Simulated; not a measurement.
# KOH (SMILES [OH][K]): levels of theory compared

We compute a comparison of 4 runs (CAM-B3LYP/STO-3G, MP2/STO-3G, UMP2/STO-3G, UCCSD(T)/STO-3G) of KOH. 

The results are computed with an electronic-structure code.

62 further runs of the same task are left out: 10 that didn't finish, 52 set aside as unsound or not needed.

### 1 The molecule

KOH: 3 atoms, total charge 0, spin state singlet. As SMILES, `[OH][K]`. The H3–O1 distance was set to 1.432 Å, away from the relaxed value. At this shape a bond of the SMILES string is far longer than usual.

Bond lengths: O1–K2 2.210 Å. A long bond or contact: O1–H3 1.432 Å.

### 2 The energy at CAM-B3LYP/STO-3G (run 1)

File job.yaml:

```yaml
crystal:
  periodic: [false, false, false]
  atoms:
    - {symbol: O, position_ang: [0.047692, -0.031798, 0.022496]}
    - {symbol: K, position_ang: [1.976092, -0.394198, 1.038796]}
    - {symbol: H, position_ang: [-1.201800, 0.204000, -0.635700]}
basis:
  gaussian:
    orbitals: STO-3G
total_charge: 0
hamiltonian:
  xc: {name: CAM-B3LYP}
accuracy: high
```

The run is started by

```sh
$ dft run job.yaml --threads 1 --pin off --max-ram 2610MiB --events-out events.jsonl --progress --plain --runs-dir runs
```

The log of the run:

```text
Warning: RAYON_NUM_THREADS=1 ignored (pool sized by the plan → 1); use --threads N
Functional definition: CAM-B3LYP
  name "CAM-B3LYP"
  parameter alpha = 0.19
  parameter beta = 0.46
  parameter omega = 0.33/bohr
  parameter ac = 0.81
  exchange = (1 - alpha - beta)*b88_x + beta*b88_x_sr(omega) + alpha*exact_x + beta*exact_x_lr(omega)
  correlation = (1 - ac)*vwn5_c + ac*lyp_c
379 factors; integrals over basis functions are off by at most 1.7e-7 eV
145 factors; integrals over basis functions are off by at most 1.3e-9 eV
mean field evaluation 1: about -18181.4306 eV, gradient 3.2e1 eV
mean field evaluation 2: about -18077.1778 eV, gradient 1.5e2 eV
mean field evaluation 4: about -18186.5614 eV, gradient 1.4e0 eV
mean field evaluation 8: about -18186.5632 eV, gradient 1.3e-1 eV
mean field evaluation 16: about -18186.5633 eV, gradient 3.3e-5 eV
mean field evaluation 32: about -18186.5633 eV, gradient 7.1e-8 eV
mean field -18186.56331180 eV, -668.3438744134 hartree, gradient 7.1e-8 eV, S^2 0.000000; 2 other end points of the search recorded, 0 dependent functions left out
reference -18186.56332492 eV, -668.3438748955 hartree; 14, 14 occupied and 5, 5 virtual orbitals, 379 factors
Total energy: -18186.56332492 eV, -668.3438748955 hartree
```

Wall time 1.8 s (1 thread of Arm Neoverse V1, shared host); peak memory 0.11 GiB.

### 3 A single-point energy at MP2/STO-3G (run 2)

job.yaml: that of step 2 with these lines changed.

```diff
@@ -9,5 +9,5 @@
     orbitals: STO-3G
-total_charge: 0
-hamiltonian:
-  xc: {name: CAM-B3LYP}
+correlation:
+  method: mp2
+  frozen_orbitals: {H: 0, K: 5, O: 1}
 accuracy: high
```

The run is started by

```sh
$ dft run job.yaml --threads 1 --pin off --max-ram 2610MiB --events-out events.jsonl --progress --plain --runs-dir runs
```

The log of the run:

```text
Warning: RAYON_NUM_THREADS=1 ignored (pool sized by the plan → 1); use --threads N
Functional definition: HF
  name "HF"
  exchange = exact_x
  correlation = 0
379 factors; integrals over basis functions are off by at most 1.7e-7 eV
mean field evaluation 1: about -18152.3721 eV, gradient 3.3e1 eV
mean field evaluation 2: about -18152.4029 eV, gradient 3.3e1 eV
mean field evaluation 4: about -18157.3928 eV, gradient 1.2e1 eV
mean field evaluation 8: about -18158.0932 eV, gradient 1.0e-1 eV
mean field -18158.09334413 eV, -667.2976223990 hartree, gradient 9.2e-8 eV, S^2 0.000000; 0 other end points of the search recorded, 0 dependent functions left out; unrestricted orbitals would lower it
mean field evaluation 16: about -18157.9220 eV, gradient 5.6e0 eV
6 core orbitals not correlated: weight in the atoms' cores, before any rotation towards them, 1.000 or more for the frozen orbitals, at most 0.000 for the correlated occupied ones
reference -18158.09334413 eV, -667.2976223990 hartree; 8, 8 occupied and 5, 5 virtual orbitals, 379 factors
second order -1.87923976 eV of doubles, -0.00000000 eV of singles
Total energy: -18159.97258389 eV, -667.3666831865 hartree
```

It took 0.16 s on 1 thread of Arm Neoverse V1, shared host.

Run 3 isn't shown in full; the table further down has it.

### 4 A single-point energy at UCCSD(T)/STO-3G (run 4)

File input.yaml:

```yaml
basis:
  gaussian: {orbitals: STO-3G}
crystal:
  periodic: [false, false, false]
  atoms:
    - symbol: O
      position_ang: [0.047692, -0.031798, 0.022496]
    - symbol: K
      position_ang: [1.976092, -0.394198, 1.038796]
    - symbol: H
      position_ang: [-1.201800, 0.204000, -0.635700]
magnetization: {spin_polarized: true, initial_magnetization: 0}
correlation: {method: ccsd_t, frozen_orbitals: {H: 0, K: 5, O: 1}}
accuracy: high
scf: {omitted_lower_state_checks: [cluster_reference, increment]}
```

The run is started by

```sh
$ dft run input.yaml --threads 1 --pin off --max-ram 2610MiB --events-out events.jsonl --progress --plain --runs-dir runs
```

The log of the run:

```text
Warning: RAYON_NUM_THREADS=1 ignored (pool sized by the plan → 1); use --threads N
[... 25 lines left out ...]
6 core orbitals not correlated: weight in the atoms' cores, before any rotation towards them, 1.000 or more for the frozen orbitals, at most 0.000 for the correlated occupied ones
[... 56 lines left out ...]
Total energy: -18161.26932529 eV, -667.4143375538 hartree
Checks for a lower state left out: cluster_reference, increment
```

Run time: 1.7 s. Hardware: 1 thread of Arm Neoverse V1, shared host.

### 5 The series

| run | level | frozen core orbitals | energy (Eh) | wall time |
| --- | --- | --- | --- | --- |
| 1 | CAM-B3LYP/STO-3G | – | -668.343875 | 1.8 s |
| 2 | MP2/STO-3G | 6 | -667.366683 | 0.16 s |
| 3 | UMP2/STO-3G | 6 | -667.379902 | 1.3 s |
| 4 | UCCSD(T)/STO-3G | 6 | -667.414338 | 1.7 s |

### 6 Summary of results

| quantity | value |
| --- | --- |
| run 4: total energy | -667.41434 Eh |
| run 4: correlation energy (6 core orbitals frozen) | -59.8 mEh |
| run 4: (T) correction | -0.72 mEh |
| run 4: ⟨S²⟩ of the reference determinant | 1.437 |
| run 4: T1 diagnostic | 0.048 |

What this shows: In run 2 the log says that unrestricted orbitals would lower the reference, so the values rest on an unstable closed-shell determinant (other closed-shell runs at this shape may share the fault). In runs 1, 2, 3, 4 the basis is minimal, so the values are rough. Spin contamination of the reference: run 3 ⟨S²⟩ = 1.44, run 4 ⟨S²⟩ = 1.44. Where it is this large, the reference is a mixture of spin states, and values that rest on it are in doubt. All runs together took 4.9 s, the longest 1.8 s.
